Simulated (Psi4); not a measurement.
# BH2SOF (SMILES OB(F)S), step by step, part 2 of 3

Psi4 1.11.

### 4 The doublet cation: a structure relaxation at UPBE0-D4/cc-pVDZ (density fitting) (run 3)

The input, calc.in:

```
memory 1.6 GB

molecule geom {
  1 2
  O      1.273900     0.648218    -0.153897
  B      0.125449    -0.046026    -0.002342
  F      0.146855    -1.383901     0.154210
  S     -1.448183     0.854554    -0.013064
  H      2.045767     0.068147    -0.132338
  H     -2.203228    -0.255055     0.163703
  symmetry c1
}

set basis cc-pVDZ
set reference uks

e = opt("pbe0-d4")
```

Launch:

```
$ psi4 -n 1 calc.in calc.out
```

calc.out:

```text
Psi4 1.11 release

gradient() will perform analytic gradient computation.

   => Loading Basis Set <=

    Name: CC-PVDZ
    Role: ORBITAL
    Keyword: BASIS

   => PBE0-D4(BJ,EEQ)ATM: Empirical Dispersion <=

        a1 =       0.400856
        a2 =       5.029288
       alp =      16.000000
        s6 =       1.000000
        s8 =       1.200655
        s9 =       1.000000
        ga =       3.000000
        gc =       2.000000
        wf =       6.000000

         ---------------------------------------------------------
                                   SCF
                              UKS Reference
                        1 Threads,   1525 MiB Core
         ---------------------------------------------------------

  ==> Geometry <==

    Molecular point group: c1
    Full point group: C1

    Geometry (in Angstrom), charge = 1, multiplicity = 2:

       Center              X                  Y                   Z               Mass
    ------------   -----------------  -----------------  -----------------  -----------------
         O            1.547846370378     0.514413614319    -0.154601058447    15.994914619570
         B            0.399395370378    -0.179830385681    -0.003046058447    11.009305360000
         F            0.420801370378    -1.517705385681     0.153505941553    18.998403162730
         S           -1.174236629622     0.720749614319    -0.013768058447    31.972071174400
         H            2.319713370378    -0.065657385681    -0.133042058447     1.007825032230
         H           -1.929281629622    -0.388859385681     0.162998941553     1.007825032230

  Running in c1 symmetry.

  Rotational constants: A =      0.33177  B =      0.15067  C =      0.10361 [cm^-1]
  Rotational constants: A =   9946.09825  B =   4516.96793  C =   3106.27126 [MHz]
  Nuclear repulsion =  146.008494791561020

  Charge       = 1
  Multiplicity = 2
  Electrons    = 39
  Nalpha       = 20
  Nbeta        = 19

  ==> Algorithm <==

  SCF Algorithm Type is DF.
  DIIS enabled.
  MOM disabled.
  Fractional occupation disabled.
  Guess Type is SAD.
  Energy threshold   = 1.00e-08
  Density threshold  = 1.00e-08
  Integral threshold = 1.00e-12

  ==> Primary Basis <==

  Basis Set: CC-PVDZ
    Blend: CC-PVDZ
    Number of shells: 32
    Number of basis functions: 70
    Number of Cartesian functions: 74
    Spherical Harmonics?: true
    Max angular momentum: 2

  ==> DFT Potential <==

   => LibXC <=

    Version 7.1.2

   => Composite Functional: PBE0-D4BJEEQATM <=

    PBE0-d4bjeeqatm Hyb-GGA Exchange-Correlation Functional

    Deriv               =              1
    GGA                 =           TRUE
    Meta                =          FALSE

    Exchange Hybrid     =           TRUE
    MP2 Hybrid          =          FALSE

   => Exchange Functionals <=

    0.7500   Perdew, Burke & Ernzerhof

   => Exact (HF) Exchange <=

    0.2500               HF

   => Correlation Functionals <=

    1.0000   Perdew, Burke & Ernzerhof

   => LibXC Density Thresholds  <==

    XC_HYB_GGA_XC_PBEH:  1.00E-15

   => Molecular Quadrature <=

    Radial Scheme          =       TREUTLER
    Pruning Scheme         =           NONE
    Nuclear Scheme         =       TREUTLER

    Blocking Scheme        =         OCTREE
    BS radius alpha        =              1
    Pruning alpha          =              1
    Radial Points          =             75
    Spherical Points       =            302
    Total Points           =         129582
    Total Blocks           =           1009
    Max Points             =            256
    Max Functions          =             70
    Weights Tolerance      =       1.00E-15

   => Loading Basis Set <=

    Name: (CC-PVDZ AUX)
    Role: JKFIT
    Keyword: DF_BASIS_SCF

  ==> Integral Setup <==

  DFHelper Memory: AOs need 0.015 GiB; user supplied 0.894 GiB.
  SCF_SUBTYPE=INCORE selected. In-core MEM_DF algorithm will be used.
  Using in-core AOs.

  ==> MemDFJK: Density-Fitted J/K Matrices <==

    J tasked:                   Yes
    K tasked:                   Yes
    wK tasked:                   No
    Memory [MiB]:               915
    Algorithm:                 Core
    Schwarz Cutoff:           1E-12
    Mask sparsity (%):       0.0000
    Fitting Condition:        1E-10

   => Auxiliary Basis Set <=

  Basis Set: (CC-PVDZ AUX)
    Blend: CC-PVDZ-JKFIT
    Number of shells: 126
    Number of basis functions: 368
    Number of Cartesian functions: 423
    Spherical Harmonics?: true
    Max angular momentum: 3

  Cached 100.0% of DFT collocation blocks in 0.224 [GiB].

  Minimum eigenvalue in the overlap matrix is 1.1068694412E-02.
  Reciprocal condition number of the overlap matrix is 2.7605685237E-03.
    Using symmetric orthogonalization.

  ==> Pre-Iterations <==

  SCF Guess: Superposition of Atomic Densities via on-the-fly atomic UHF (no occupation information).

   -------------------------
    Irrep   Nso     Nmo
   -------------------------
     A         70      70
   -------------------------
    Total      70      70
   -------------------------

  ==> Iterations <==

                           Total Energy        Delta E     RMS |[F,P]|

[... 3 lines left out ...]
   @DF-UKS iter   3:  -598.72848557442580   -7.53095e-01   2.40001e-03 DIIS/ADIIS
[... 4 lines left out ...]
   @DF-UKS iter   8:  -598.74416295859282   -2.76475e-06   8.24811e-06 DIIS
[... 4 lines left out ...]
   @DF-UKS iter  13:  -598.74416335077535   -5.59908e-10   5.25413e-08 DIIS
[... 12 lines left out ...]
   @S^2 Observed:                7.561211890E-01
[... 53 lines left out ...]
    Nuclear Repulsion Energy =            146.0084947915610201
[... 4 lines left out ...]
    VV10 Nonlocal Energy =                  0.0000000000000000
[... 101 lines left out ...]
    Weights Tolerance      =       1.00E-15
[... 142 lines left out ...]
    Weights Tolerance      =       1.00E-15
[... 61 lines left out ...]
   @DF-UKS iter   3:  -598.75134836208701   -8.06807e-04   7.45910e-05 DIIS
[... 4 lines left out ...]
   @DF-UKS iter   8:  -598.75137419240491   -7.73182e-08   1.09288e-06 DIIS
[... 4 lines left out ...]
  Energy and wave function converged.
[... 12 lines left out ...]
   @S   Observed:                5.000000000E-01
[... 14 lines left out ...]
    Two-Electron Energy =                 398.6845184209458353
[... 27 lines left out ...]
 Dipole X            :         -0.2442457           -0.4650936           -0.7093393
[... 97 lines left out ...]
	Measures of convergence in internal coordinates in au.
[... 118 lines left out ...]
   @DF-UKS iter   0:  -598.74498685213541   -5.98745e+02   2.15691e-03
[... 4 lines left out ...]
   @DF-UKS iter   5:  -598.75389998816445   -1.91754e-06   1.73507e-05 DIIS
[... 4 lines left out ...]
   @DF-UKS iter  10:  -598.75390101631785   -1.14937e-10   6.05171e-08 DIIS
[... 12 lines left out ...]
   @S^2 Expected:                7.500000000E-01
[... 11 lines left out ...]
  @DF-UKS Final Energy:  -598.75390101633639
[... 7 lines left out ...]
    Empirical Dispersion Energy =          -0.0026088874107149
[... 27 lines left out ...]
 Dipole Z            :          0.1515648           -0.1512117            0.0003531
[... 102 lines left out ...]
	  Convergence Criteria     1.00e-06 *    3.00e-04 *             o    1.20e-03 *             o
[... 96 lines left out ...]
   @DF-UKS iter   2:  -598.75399478436907   -4.44160e-07   9.67260e-05 DIIS
[... 4 lines left out ...]
   @DF-UKS iter   7:  -598.75401358724116   -3.47825e-09   3.48866e-07 DIIS
[... 4 lines left out ...]
  Energy and wave function converged.
[... 12 lines left out ...]
   @S   Observed:                5.000000000E-01
[... 14 lines left out ...]
    Two-Electron Energy =                 398.0738090900156863
[... 27 lines left out ...]
 Dipole X            :         -0.0379734           -0.4563262           -0.4942996
[... 97 lines left out ...]
	Measures of convergence in internal coordinates in au.
[... 101 lines left out ...]
   @DF-UKS iter   0:  -598.75319946555965   -5.98753e+02   9.39471e-05
[... 4 lines left out ...]
   @DF-UKS iter   5:  -598.75401950305934   -7.50902e-09   7.79276e-07 DIIS
[... 4 lines left out ...]
   @DF-UKS iter  10:  -598.75401950726746   -8.07177e-12   7.96605e-09 DIIS
[... 12 lines left out ...]
   @S   Expected:                5.000000000E-01
[... 14 lines left out ...]
    One-Electron Energy =               -1104.2669692731774376
[... 4 lines left out ...]
    Total Energy =                       -598.7540195072674578
[... 119 lines left out ...]
	                                 ==> Convergence Check <==
[... 101 lines left out ...]
                           Total Energy        Delta E     RMS |[F,P]|
[... 5 lines left out ...]
   @DF-UKS iter   4:  -598.75401965075559   -2.47097e-08   9.25006e-07 DIIS
[... 4 lines left out ...]
   @DF-UKS iter   9:  -598.75401966770539   -3.74030e-11   1.52066e-08 DIIS
[... 12 lines left out ...]
   @S^2 Observed:                7.547053674E-01
[... 53 lines left out ...]
    Nuclear Repulsion Energy =            144.5200000091150798
[... 4 lines left out ...]
    VV10 Nonlocal Energy =                  0.0000000000000000
    Total Energy =                       -598.7540196677091444

  UHF NO Occupations:
  HONO-2 :   18  A 1.9997049
  HONO-1 :   19  A 1.9983461
  HONO-0 :   20  A 1.0000000
  LUNO+0 :   21  A 0.0016539
  LUNO+1 :   22  A 0.0002951
  LUNO+2 :   23  A 0.0002689
  LUNO+3 :   24  A 0.0001294

Computation Completed

Properties will be evaluated at   0.000000,   0.000000,   0.000000 [a0]

Properties computed using the SCF density matrix

 Multipole Moments:

 ------------------------------------------------------------------------------------
     Multipole            Electronic (a.u.)      Nuclear  (a.u.)        Total (a.u.)
 ------------------------------------------------------------------------------------

 L = 1.  Multiply by 2.5417464519 to convert [e a0] to [Debye]
 Dipole X            :         -0.0289074           -0.4568465           -0.4857539
 Dipole Y            :         -1.3011732            1.5741544            0.2729812
 Dipole Z            :          0.1590589           -0.1611197           -0.0020608
 Magnitude           :                                                    0.5572072

 ------------------------------------------------------------------------------------

	total time  =          3 seconds =       0.05 minutes

         ------------------------------------------------------------
                                   SCF GRAD
         ------------------------------------------------------------

  ==> Geometry <==

    Molecular point group: c1
    Full point group: C1

    Geometry (in Angstrom), charge = 1, multiplicity = 2:

       Center              X                  Y                   Z               Mass
    ------------   -----------------  -----------------  -----------------  -----------------
         O            1.527307919567     0.520736297061    -0.154060734121    15.994914619570
         B            0.489004800046    -0.267170636174     0.003379408358    11.009305360000
         F            0.364276768089    -1.557453909218     0.161226105362    18.998403162730
         S           -1.161580788321     0.762753486566    -0.019741352361    31.972071174400
         H            2.411655953754     0.113881056984    -0.161105354787     1.007825032230
         H           -2.010094387402    -0.297882222212     0.156259992603     1.007825032230

  Nuclear repulsion =  144.520000009115080

   => Molecular Quadrature <=

    Radial Scheme          =       TREUTLER
    Pruning Scheme         =           NONE
    Nuclear Scheme         =       TREUTLER

    Blocking Scheme        =         OCTREE
    BS radius alpha        =              1
    Pruning alpha          =              1
    Radial Points          =             75
    Spherical Points       =            302
    Total Points           =         129566
    Total Blocks           =           1000
    Max Points             =            255
    Max Functions          =             70
    Weights Tolerance      =       1.00E-15

  -Total Gradient:
     Atom            X                  Y                   Z
    ------   -----------------  -----------------  -----------------
       1       -0.000006491935     0.000004035568    -0.000090985595
       2       -0.000070229711     0.000053964839     0.000278495484
       3        0.000068337214    -0.000013460779    -0.000108067813
       4        0.000109288707    -0.000042630042    -0.000063979709
       5       -0.000023658021     0.000035124000    -0.000015606131
       6        0.000016917183    -0.000011197103    -0.000001588572

	total time  =          1 seconds =       0.02 minutes

    			-----------------------------------------

    			 OPTKING 3.0: for geometry optimizations

    			        with contributions from

    			-----------------------------------------

	                            ===> Fragment 1 <==

	 Z (Atomic Numbers)          Masses                          Geom
	       8.000000            15.994915          2.88619368  0.98404899 -0.29113259
	       5.000000            11.009305          0.92408515 -0.50487933  0.00638616
	       9.000000            18.998403          0.68838333 -2.94316134  0.30467318
	      16.000000            31.972071         -2.19506956  1.44139519 -0.03730575
	       1.000000             1.007825          4.55736926  0.21520401 -0.30444500
	       1.000000             1.007825         -3.79852788 -0.56291582  0.29528859

	 - Coordinate -           - BOHR/RAD -       - ANG/DEG -
	 R(1,2)           =         2.480987           1.312882
	 R(1,5)           =         1.839600           0.973474
	 R(2,3)           =         2.467742           1.305873
[... 10 lines of this table left out ...]
	 D(4,2,1,5)       =        -3.139209        -179.863403

	        --- Internal Coordinate Step in ANG or DEG, aJ/ANG or AJ/DEG ---
	-------------------------------------------------------------------------------
	           Coordinate      Previous         Force          Change          New
	           ----------      --------        ------          ------        ------
	               R(1,2)       1.31288        0.00027        0.00001       1.31289
	               R(1,5)       0.97347        0.00030        0.00003       0.97350
	               R(2,3)       1.30587       -0.00002       -0.00000       1.30587
[... 10 lines of this table left out ...]
	           D(4,2,1,5)    -179.86340       -0.00001       -0.14625    -180.00966
	-------------------------------------------------------------------------------

	                                 ==> Convergence Check <==

	Measures of convergence in internal coordinates in au.

	Criteria marked as inactive (o), active & met (*), and active & unmet ( ).

	----------------------------------------------------------------------------------------------
	   Step    Total Energy     Delta E     Max Force     RMS Force      Max Disp      RMS Disp
	----------------------------------------------------------------------------------------------
	  Convergence Criteria     1.00e-06 *    3.00e-04 *             o    1.20e-03 *             o
	----------------------------------------------------------------------------------------------
	     6    -598.75401967   -1.60e-07 *    1.37e-04 *    7.63e-05 o    2.55e-03      1.19e-03 o  ~
	----------------------------------------------------------------------------------------------

Next Geometry in Ang
	Fragment 1 (Ang)

	    O   1.5275548149   0.5206269692  -0.1543528619
	    B   0.4890254200  -0.2673035313   0.0015213312
	    F   0.3640549557  -1.5573078881   0.1614174275
	    S  -1.1619403023   0.7627946507  -0.0196712936
	    H   2.4120574592   0.1140175108  -0.1599704748
	    H  -2.0101820816  -0.2979636383   0.1570139366

    Final optimized geometry and variables:
    Molecular point group: c1
    Full point group: C1

    Geometry (in Angstrom), charge = 1, multiplicity = 2:

    O            1.527307919567     0.520736297061    -0.154060734121
    B            0.489004800046    -0.267170636174     0.003379408358
    F            0.364276768089    -1.557453909218     0.161226105362
    S           -1.161580788321     0.762753486566    -0.019741352361
    H            2.411655953754     0.113881056984    -0.161105354787
    H           -2.010094387402    -0.297882222212     0.156259992603

    Psi4 run time: 0:00:30.66

[set-up sections that repeat, and orbital energies of the middle runs, are left out above]
```

Standard output:

```text
Optimizer: Optimization complete!
```

Run time: 32 s. Hardware: 1 thread of Intel Xeon 6975P-C (Granite Rapids), shared host; peak memory 0.54 GiB.

Step by step:

```csv
step,energy from the first frame kept (eV),largest force (eV/Å)
0,0.0000,3.9774
1,-0.1962,1.8242
2,-0.2650,0.1857
3,-0.2680,0.0739
4,-0.2682,0.0189
5,-0.2682,0.0150
```

After the run. Bond lengths: O1–B2 1.313 Å, B2–F3 1.306 Å, B2–S4 1.946 Å, O1–H5 0.973 Å, S4–H6 1.370 Å. Angles: O1–B2–F3 133.1°, O1–B2–S4 110.6°, F3–B2–S4 116.3°, B2–O1–H5 117.9°, B2–S4–H6 96.6°.

### 5 A single-point energy at PBE0-D4/cc-pVDZ (density fitting) (run 4)

The input, bfh2os.sdf:

```

     RDKit          3D

  6  5  0  0  0  0  0  0  0  0999 V2000
    1.2534    0.6545   -0.1534 O   0  0  0  0  0  0  0  0  0  0  0  0
    0.2151   -0.1334    0.0041 B   0  0  0  0  0  0  0  0  0  0  0  0
    0.0903   -1.4237    0.1619 F   0  0  0  0  0  0  0  0  0  0  0  0
   -1.4355    0.8966   -0.0190 S   0  0  0  0  0  0  0  0  0  0  0  0
    2.1377    0.2477   -0.1604 H   0  0  0  0  0  0  0  0  0  0  0  0
   -2.2840   -0.1641    0.1570 H   0  0  0  0  0  0  0  0  0  0  0  0
  2  1  1  0
  3  2  1  0
  4  2  1  0
  5  1  1  0
  6  4  1  0
M  END
$$$$
```

The input, bfh2os.py:

```python
import psi4
from rdkit import Chem

psi4.set_memory('1600 MB')
psi4.set_num_threads(1)
psi4.core.set_output_file('psi4.out', False)

rd = Chem.SDMolSupplier('bfh2os.sdf', removeHs=False, sanitize=False)[0]
xyz = rd.GetConformer().GetPositions()
atoms = '\n'.join(f'{a.GetSymbol()} {x:.4f} {y:.4f} {z:.4f}' for a, (x, y, z) in zip(rd.GetAtoms(), xyz))
mol = psi4.geometry('0 1\n' + atoms + '')

psi4.set_options(dict(basis='cc-pVDZ', reference='rks'))

energy_value, wavefunction = psi4.energy('PBE0-D4', return_wfn=True)
print(f'total energy {energy_value:.8f} hartree = {energy_value * 27.211386:.5f} eV')
for k, v in sorted(psi4.core.scalar_variables().items()):
    print(f'{k:45s} {v:18.10f}')
```

Launch:

```
$ python bfh2os.py
```

psi4.out (excerpt; [...] marks lines left out):

```text
[...]
  Running in c1 symmetry.
[...]
  Nuclear repulsion =  144.518415775067041
[...]
  Multiplicity = 1
[...]
  Nalpha       = 20
  Nbeta        = 20
[...]
    Number of basis functions: 70
[...]
   @DF-RKS iter   1:  -598.95402081099803   -3.67328e-01   9.06402e-03 ADIIS/DIIS
[...]
   @DF-RKS iter   8:  -599.11096734160526   -5.49468e-08   9.10626e-07 DIIS
[...]
  @DF-RKS Final Energy:  -599.11096734160526
   => Energetics <=
    Nuclear Repulsion Energy =            144.5184157750670408
    One-Electron Energy =               -1114.9952697703024569
    Two-Electron Energy =                 408.6547096776995431
    DFT Exchange-Correlation Energy =     -37.2857876848255714
    Empirical Dispersion Energy =          -0.0030353392438170
    VV10 Nonlocal Energy =                  0.0000000000000000
    Total Energy =                       -599.1109673416052601
[...]
```

On the terminal:

```text
total energy -599.11096734 hartree = -16302.63979 eV
CURRENT ENERGY                                   -599.1109673416
CURRENT REFERENCE ENERGY                         -599.1109673416
DD SOLVATION ENERGY                                 0.0000000000
DFT FUNCTIONAL TOTAL ENERGY                      -599.1079320024
DFT TOTAL ENERGY                                 -599.1109673416
DFT VV10 ENERGY                                     0.0000000000
DFT XC ENERGY                                     -37.2857876848
DISPERSION CORRECTION ENERGY                       -0.0030353392
GRID ELECTRONS ALPHA                               20.0000053220
GRID ELECTRONS BETA                                20.0000053220
GRID ELECTRONS TOTAL                               40.0000106440
NUCLEAR REPULSION ENERGY                          144.5184157751
ONE-ELECTRON ENERGY                             -1114.9952697703
PBE0-D4(BJ,EEQ)ATM DISPERSION CORRECTION ENERGY      -0.0030353392
PCM POLARIZATION ENERGY                             0.0000000000
PE ENERGY                                           0.0000000000
SCF ITERATION ENERGY                             -599.1109673416
SCF ITERATIONS                                      8.0000000000
SCF TOTAL ENERGY                                 -599.1109673416
TWO-ELECTRON ENERGY                               408.6547096777
XC GRID RADIAL POINTS                              75.0000000000
XC GRID SPHERICAL POINTS                          302.0000000000
XC GRID TOTAL POINTS                           129567.0000000000
```

It took 4.8 s on 1 thread of Intel Xeon 6975P-C (Granite Rapids), shared host; peak memory 0.52 GiB.

(Part 2 of 3 ends here.)
